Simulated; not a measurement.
# HfO2: the cell at several levels of theory

Aim: relax HfO2 in the database structure with PBE, r2SCAN and PBEsol and see how far the functionals disagree on the cell.

Code: an electronic-structure code. PAW datasets, plane waves, zero pressure. Calculated at 0 K for a non-magnetic cell.

**1. The structure to begin with**

This is the cell as the run starts from it, not yet at rest; its lengths are not the crystal's.

The symmetry is P2_1/c (No. 14, monoclinic); a = 5.094 Å, b = 5.151 Å, c = 5.276 Å, β = 99.6° in the conventional setting, 11.38 Å³ an atom. Hf has 7 O at 2.03–2.24 Å; O has 4 Hf at 2.13–2.24 Å; O has 3 Hf at 2.03–2.13 Å.

As a file:

```
CELL_PARAMETERS angstrom
5.09418 0.00000 0.00000
0.00000 5.15064 0.00000
-0.87617 0.00000 5.20295
ATOMIC_POSITIONS crystal
Hf 0.27614 0.45806 0.70791
Hf 0.72386 0.95806 0.79209
Hf 0.72386 0.54194 0.29209
Hf 0.27614 0.04194 0.20791
O 0.44800 0.74253 0.97858
O 0.55200 0.24253 0.52142
O 0.55200 0.25747 0.02142
O 0.44800 0.75747 0.47858
O 0.06836 0.33076 0.34625
O 0.93164 0.83076 0.15375
O 0.93164 0.66924 0.65375
O 0.06836 0.16924 0.84625
```

**2. Relaxation with PBE**

Input file input.yaml:

```yaml
crystal:
  lattice:
    - [5.0941750112, 0.0, 0.0]
    - [0.0, 5.1506447, 0.0]
    - [-0.8761689838, 0.0, 5.2029534954]
  atoms:
    - { symbol: Hf, position: [0.27613578, 0.45806468, 0.70790733] }
    - { symbol: Hf, position: [0.72386422, 0.95806468, 0.79209267] }
    - { symbol: Hf, position: [0.72386422, 0.54193532, 0.29209267] }
    - { symbol: Hf, position: [0.27613578, 0.04193532, 0.20790733] }
    - { symbol: O, position: [0.44799782, 0.74252595, 0.97857799] }
    - { symbol: O, position: [0.55200218, 0.24252595, 0.52142201] }
    - { symbol: O, position: [0.55200218, 0.25747405, 0.02142201] }
    - { symbol: O, position: [0.44799782, 0.75747405, 0.47857799] }
    - { symbol: O, position: [0.06836078, 0.33075888, 0.34625278] }
    - { symbol: O, position: [0.93163922, 0.83075888, 0.15374722] }
    - { symbol: O, position: [0.93163922, 0.66924112, 0.65374722] }
    - { symbol: O, position: [0.06836078, 0.16924112, 0.84625278] }
kpoints:
  mp_grid: { grid: [6, 6, 6] }
hamiltonian:
  xc: pbe
scf:
  occupations: { method: fermi_dirac, width: 0.02 }
relax:
  f_tol: 0.005
  cell: {}
```

The log of the run:

```text
Engine: dft, x86_64-unknown-linux-gnu
Pseudopotentials: kind: paw
Pseudopotential: Hf, paw, valence charge 26, recommended cutoff 420 eV (normal), Hf.paw
Pseudopotential: O, paw, valence charge 6, recommended cutoff 420 eV (normal), O.paw
Functional definition: PBE
  parameter kappa = 0.804
  parameter beta = 0.06672455060314922
  exchange = pbe_x(kappa = kappa, mu = beta*pi^2/3)
  correlation = pbe_c(beta = beta)
Crystal: 12 atoms, lattice volume = 136.517 Å³
Basis set: ecut = 420 eV, 2677 PW (Γ), exchange–correlation on 72×72×72 points (8 copies of the dense FFT grid, shifted against one another)
Bands: 92, of which v1, the nominal top of the filled ones, is band 76 counted from 1 (75 counted from 0)
Symmetry: 4 space group operations
Space group: P21/c (ITA 14), of the structure as read, at distance tolerance 5.1e-5 Å
k-points: 80 of 216
Non-local potential: Hf, projectors of the file, l = 0: 3, l = 1: 2, l = 2: 2, l = 3: 3
Non-local potential: O, projectors of the file, l = 0: 2, l = 1: 2, l = 2: 1
PAW form: soft (Blöchl's): semilocal exchange-correlation on the pseudo side does not see the compensation charge
PAW one-centre angular grid: Hf, 590 points (default); XC on 64 Gauss nodes
PAW one-centre angular grid: O, 110 points (default); XC on 64 Gauss nodes
Initial density: superposition of atomic densities (neutral atoms: chi_scale 0, normalization atom), corrected by the library's trained network
Initial wavefunctions: pseudopotential atomic-orbital guess
Functional: x = pbe(κ = 0.804, μ = 0.2195149727645171), c = pbe(β = 0.06672455060314922)
SCF iter   1: F=—  HF=-67446.568961 eV  |F-HF|=—  |Δ(HF+E_count)|=         —  Δρ=3.02e-3  dr2=5.05e-3  ethr=1.77e-3  ⟨swp⟩=6.0  Hψ=22804  notcnv=0  defer=361
preconditioner: auto → Resta (q_TF=auto, 2.778 Å⁻¹)  ε∞=5.4  [insulator: Δε(μ)=4.139 eV  Ē_g=18.273 eV  σ=0.020 eV  W_gap=1.00  n_scr=48 (ndim 8)  ℏωp=38.1 eV  f_vac=0.075  D(μ)=0.00/eV (n_scr^D=0)  ε∞_Penn≈5.4]
SCF iter   2: F=—  HF=-67446.570039 eV  |F-HF|=—  |Δ(HF+E_count)|=   1.08e-3  Δρ=1.54e-3  dr2=1.09e-3  ethr=3.33e-6  ⟨swp⟩=2.0  Hψ=14100  notcnv=0  defer=784
SCF iter   3: F=—  HF=-67446.571218 eV  |F-HF|=—  |Δ(HF+E_count)|=   1.18e-3  Δρ=5.40e-4  dr2=2.60e-4  ethr=7.20e-7  ⟨swp⟩=2.0  Hψ=11308  notcnv=0  defer=784
SCF iter   4: F=—  HF=-67446.571620 eV  |F-HF|=—  |Δ(HF+E_count)|=   4.01e-4  Δρ=1.13e-4  dr2=1.59e-5  ethr=1.71e-7  ⟨swp⟩=2.0  Hψ=11358  notcnv=0  defer=784
SCF iter   5: F=—  HF=-67446.571725 eV  |F-HF|=—  |Δ(HF+E_count)|=   1.05e-4  Δρ=5.40e-5  dr2=4.08e-6  ethr=1.05e-8  ⟨swp⟩=2.0  Hψ=11758  notcnv=0  defer=784
SCF iter   6: F=—  HF=-67446.571726 eV  |F-HF|=—  |Δ(HF+E_count)|=   7.05e-7  Δρ=2.41e-5  dr2=6.87e-7  ethr=2.68e-9  ⟨swp⟩=2.0  Hψ=11358  notcnv=0  defer=784
SCF iter   7: F=-67446.571726 eV  HF=-67446.571726 eV  |F-HF|=5.00e-8  |Δ(HF+E_count)|=   1.00e-7  Δρ=6.57e-6  dr2=6.11e-8  ethr=6.58e-11  ⟨swp⟩=3.4  Hψ=30390  notcnv=0
SCF 1 converged in 7 iterations: F = -67446.571726 eV  dr2 = 6.11e-8
relax step   1: F+E_penalty+E_count = -67446.57172605 eV  Δ(F+E_penalty+E_count) = +0.000e0 eV  max|allowed force component| = 1.633e-1 eV/Å  Δτ_max = 0.0000 Å  P = +9.359 GPa  Ω = 136.517 Å³  (7 SCF iters, dr2 threshold 1.00e-7 eV, accepted)
[... from here on, the SCF cycles and remarks between the steps are left out ...]
relax step   2: F+E_penalty+E_count = -67446.67745149 eV  Δ(F+E_penalty+E_count) = -1.057e-1 eV  max|allowed force component| = 3.509e-2 eV/Å  Δτ_max = 0.0062 Å  P = -1.723 GPa  Ω = 142.638 Å³  energy of the carried Pulay correction = -2.990e-2 eV  (9 SCF iters, dr2 threshold 1.20e-6 eV, accepted)
relax step   3: F+E_penalty+E_count = -67446.68775354 eV  Δ(F+E_penalty+E_count) = -1.030e-2 eV  max|allowed force component| = 3.949e-2 eV/Å  Δτ_max = 0.0045 Å  P = -0.153 GPa  Ω = 141.627 Å³  energy of the carried Pulay correction = -2.505e-2 eV  (6 SCF iters, dr2 threshold 1.20e-6 eV, accepted)
relax step   4: F+E_penalty+E_count = -67446.68691467 eV  Δ(F+E_penalty+E_count) = +8.389e-4 eV  max|allowed force component| = 6.134e-2 eV/Å  Δτ_max = 0.0097 Å  P = -0.077 GPa  Ω = 141.732 Å³  energy of the carried Pulay correction = -2.556e-2 eV  (6 SCF iters, dr2 threshold 3.85e-7 eV, rejected (line search))
relax step   5: F+E_penalty+E_count = -67446.68923606 eV  Δ(F+E_penalty+E_count) = -1.483e-3 eV  max|allowed force component| = 1.469e-2 eV/Å  Δτ_max = 0.0027 Å  P = +0.086 GPa  Ω = 141.533 Å³  energy of the carried Pulay correction = -2.460e-2 eV  (10 SCF iters, accepted)
relax step   6: F+E_penalty+E_count = -67446.68879738 eV  Δ(F+E_penalty+E_count) = +4.387e-4 eV  max|allowed force component| = 8.172e-3 eV/Å  Δτ_max = 0.0132 Å  P = -0.004 GPa  Ω = 141.673 Å³  energy of the carried Pulay correction = -2.527e-2 eV  (7 SCF iters, dr2 threshold 6.68e-8 eV, accepted)
relax step   7: F+E_penalty+E_count = -67446.68885597 eV  Δ(F+E_penalty+E_count) = -5.859e-5 eV  max|allowed force component| = 7.756e-4 eV/Å  Δτ_max = 0.0022 Å  P = -0.001 GPa  Ω = 141.670 Å³  energy of the carried Pulay correction = -2.526e-2 eV  (6 SCF iters, dr2 threshold 4.17e-9 eV, accepted)
relax step   8: F+E_penalty+E_count = -67446.71992268 eV  Δ(F+E_penalty+E_count) = -3.107e-2 eV  max|allowed force component| = 1.793e-3 eV/Å  Δτ_max = 0.0000 Å  P = +0.360 GPa  Ω = 141.670 Å³  stress off target by 3.79e-1 GPa  SCF on the basis re-selected at this cell (its energy is not comparable with the rows above)  (7 SCF iters)
relax step   9: F+E_penalty+E_count = -67446.71904477 eV  Δ(F+E_penalty+E_count) = +8.779e-4 eV  max|allowed force component| = 8.649e-4 eV/Å  Δτ_max = 0.0039 Å  P = +0.017 GPa  Ω = 141.912 Å³  energy of the carried Pulay correction = -1.168e-3 eV  (5 SCF iters, dr2 threshold 3.60e-7 eV, accepted)
relax step  10: F+E_penalty+E_count = -67446.72015643 eV  Δ(F+E_penalty+E_count) = -1.112e-3 eV  max|allowed force component| = 9.146e-4 eV/Å  Δτ_max = 0.0000 Å  P = +0.023 GPa  Ω = 141.912 Å³  stress off target by 2.91e-2 GPa  SCF on the basis re-selected at this cell (its energy is not comparable with the rows above)  (7 SCF iters)
basis re-selected at this cell: Δ(F+E_penalty+E_count) = -1.112e-3 eV, ΔP = +0.007 GPa vs the last step (what re-selecting the basis moved, of the pressure what is left beyond the Pulay correction that the steps carried, after the strain that the cell walked since its last selection, with what the two solves' SCF thresholds leave and, on support functions, any second-order correction that the steps lacked; it is no measure of the basis error at this ecutwfc). This SCF's stress stands 2.91e-2 GPa from its target on what of the cell is left free (relax.cell.stress_tol is 5.00e-2 GPa) and its largest allowed force component is 9.15e-4 eV/Å (relax.f_tol is 5.00e-3 eV/Å): within both
SCF converged after 7 iterations
Free energy (F): -67446.720156 eV
Harris-Foulkes:  -67446.720156 eV  (|F-HF|=2.91e-11)
Internal energy: -67446.720156 eV  (E = F + TS)
E sigma→0 (E₀):  -67446.720156 eV
Fermi energy:    15.720944 eV
--- Per-component energies (eV) ---
  E_band       = -65.721993
  E_kinetic    = 3083.598335
  E_local      = -24890.619850  (includes V_loc(G=0)·N_el)
  E_nonlocal   = -4588.404658
  E_hartree    = 11365.750081
  E_xc         = -1789.863881
  E_vxc        = -1817.433416  (∫ρ·V_xc dr)
  E_paw        = -28972.831290  (= ΣΔE_a)
  E_vpaw       = 5415.617603  (= ΣTr[D̂ρ^β])
  E_aug_tail   = 0.019860  (compensation charges beyond the density's cutoff)
  E_ewald      = -21654.368753
  E_smearing   = -0.000000  (= −TS)
  E_closure    = -0.000000  (closes the sum)
  Σ components = -67446.720156   (vs F -67446.720156, Δ=0.00e0)
--- Forces (eV/Å), atoms counted from 1 ---
  atom   1  Hf     0.00029940    -0.00047233     0.00002120
  atom   2  Hf    -0.00029940    -0.00047233    -0.00002120
  atom   3  Hf    -0.00029940     0.00047233    -0.00002120
  atom   4  Hf     0.00029940     0.00047233     0.00002120
  atom   5  O      0.00005533    -0.00051365     0.00018448
  atom   6  O     -0.00005533    -0.00051365    -0.00018448
  atom   7  O     -0.00005533     0.00051365    -0.00018448
  atom   8  O      0.00005533     0.00051365     0.00018448
  atom   9  O     -0.00001351     0.00028091     0.00091462
  atom  10  O      0.00001351     0.00028091    -0.00091462
  atom  11  O      0.00001351    -0.00028091    -0.00091462
  atom  12  O     -0.00001351    -0.00028091     0.00091462
  max |Σ_I F_I| component: 0.00e0 eV/Å
--- Stress (GPa, compression-positive) ---
        0.027119       0.000000      -0.001353
        0.000000       0.015068       0.000000
       -0.001353       0.000000       0.028108
  P = ⅓ Tr σ = 0.0234 GPa (0.234 kbar)
--- Band table (eV; the first three rows and the last of 80) ---
  k-point 0: bands = ["-46.7700", "-46.7523", "-46.7499", "-46.7492", "-15.8104", "-15.7849", "-15.7581", "-15.5933", "-15.5263", "-15.4936", "-15.4699", "-15.4355", "-15.4077", "-15.4077", "-15.3568", "-15.3059", "-4.2908", "-2.9979", "-2.8822", "-2.8297", "-2.4064", "-2.3955", "-2.2944", "-2.2043", "3.3382", "3.3470", "3.3499", "3.3503", "3.3572", "3.3579", "3.3636", "3.3669", "3.3681", "3.3693", "3.3716", "3.3734", "3.3755", "3.3758", "3.3775", "3.3817", "3.3878", "3.3881", "3.3896", "3.3922", "3.3961", "3.4014", "3.4051", "3.4131", "3.4210", "3.4331", "3.4451", "3.4796", "8.3176", "8.4224", "8.9331", "9.1462", "9.2409", "9.5727", "10.3329", "10.6406", "10.8107", "10.9823", "11.0055", "11.1346", "11.6672", "11.8273", "11.8458", "11.9024", "12.0804", "12.5734", "12.5794", "12.6947", "13.1407", "13.1951", "13.4866", "13.6950", "18.2230", "18.6873", "18.7951", "19.1454", "19.3212", "19.4486", "19.6401", "19.8522", "20.0903", "20.2438", "20.7015", "20.8976", "21.1247", "21.5280", "21.8383", "22.3228"]
[... 3 lines left out ...]
--- Relaxed structure (8 steps of the walk, 7 accepted, 2 SCFs on fresh bases) ---
  F+E_penalty+E_count = -67446.72015643 eV   max|allowed force component| = 9.146e-4 eV/Å   (the final SCF, on the basis selected at the relaxed cell)
  cell:  # Å, volume = 141.9125 Å³
    - [5.160884167604777, 0.0, -0.005002667157980645]
    - [0.0, 5.2119368213745965, 0.0]
    - [-0.8927520690233259, 0.0, 5.276773935792694]
  atoms:
    - { symbol: Hf, position: [0.27574431099546026, 0.45712462987455704, 0.7083648825061537] }
    - { symbol: Hf, position: [0.7242556890045395, 0.9571246298745572, 0.7916351174938462] }
    - { symbol: Hf, position: [0.7242556890045396, 0.5428753701254428, 0.29163511749384624] }
    - { symbol: Hf, position: [0.27574431099546026, 0.04287537012544287, 0.20836488250615373] }
    - { symbol: O, position: [0.44915061711600496, 0.7427916634042823, 0.9766595791823874] }
    - { symbol: O, position: [0.5508493828839949, 0.24279166340428252, 0.5233404208176127] }
    - { symbol: O, position: [0.550849382883995, 0.25720833659571746, 0.023340420817612492] }
    - { symbol: O, position: [0.44915061711600496, 0.7572083365957175, 0.47665957918238744] }
    - { symbol: O, position: [0.06716773441739383, 0.3286976258149214, 0.3483734164180192] }
    - { symbol: O, position: [0.932832265582606, 0.8286976258149212, 0.15162658358198075] }
    - { symbol: O, position: [0.9328322655826062, 0.6713023741850784, 0.6516265835819806] }
    - { symbol: O, position: [0.06716773441739383, 0.1713023741850785, 0.8483734164180192] }
```

It took 53 s on 1 × NVIDIA H100 80GB HBM3 with 2 threads of AMD EPYC 7R13 (Zen 3), shared host; peak host memory 1.3 GiB.

Ionic steps:

```csv
step,energy change (meV/atom),largest force (eV/Å),pressure (GPa),volume (Å³/atom)
1,0.0,0.1633,9.36,11.376
2,-8.8,0.0351,-1.72,11.886
3,-9.7,0.0395,-0.15,11.802
4*,-9.6,0.0613,-0.08,11.811
5,-9.8,0.0147,0.09,11.794
6,-9.8,0.0082,0.00,11.806
7,-9.8,0.0008,0.00,11.806
8,-12.3,0.0018,0.36,11.806
9,-12.3,0.0009,0.02,11.826
10,-12.4,0.0009,0.02,11.826
```

A star marks a trial step that the optimiser took back.

Steps 8, 10 solve the same cell on a plane-wave basis chosen anew, so the energy can jump there without a move.

The table lists every geometry solved, with passes on a fresh basis, whose energies don't compare exactly with the rows above.

```
                       before   after   change
                a (Å)   5.094   5.161  +1.31 %
                b (Å)   5.151   5.212  +1.19 %
                c (Å)   5.276   5.352  +1.43 %
                β (°)  99.559  99.658  +0.10 %
     volume (Å³/atom)  11.376  11.826  +3.95 %
shortest distance (Å)   2.030   2.052  +1.05 %
          space group  P2_1/c  P2_1/c     same
```

(Part 1 of 3 ends here.)
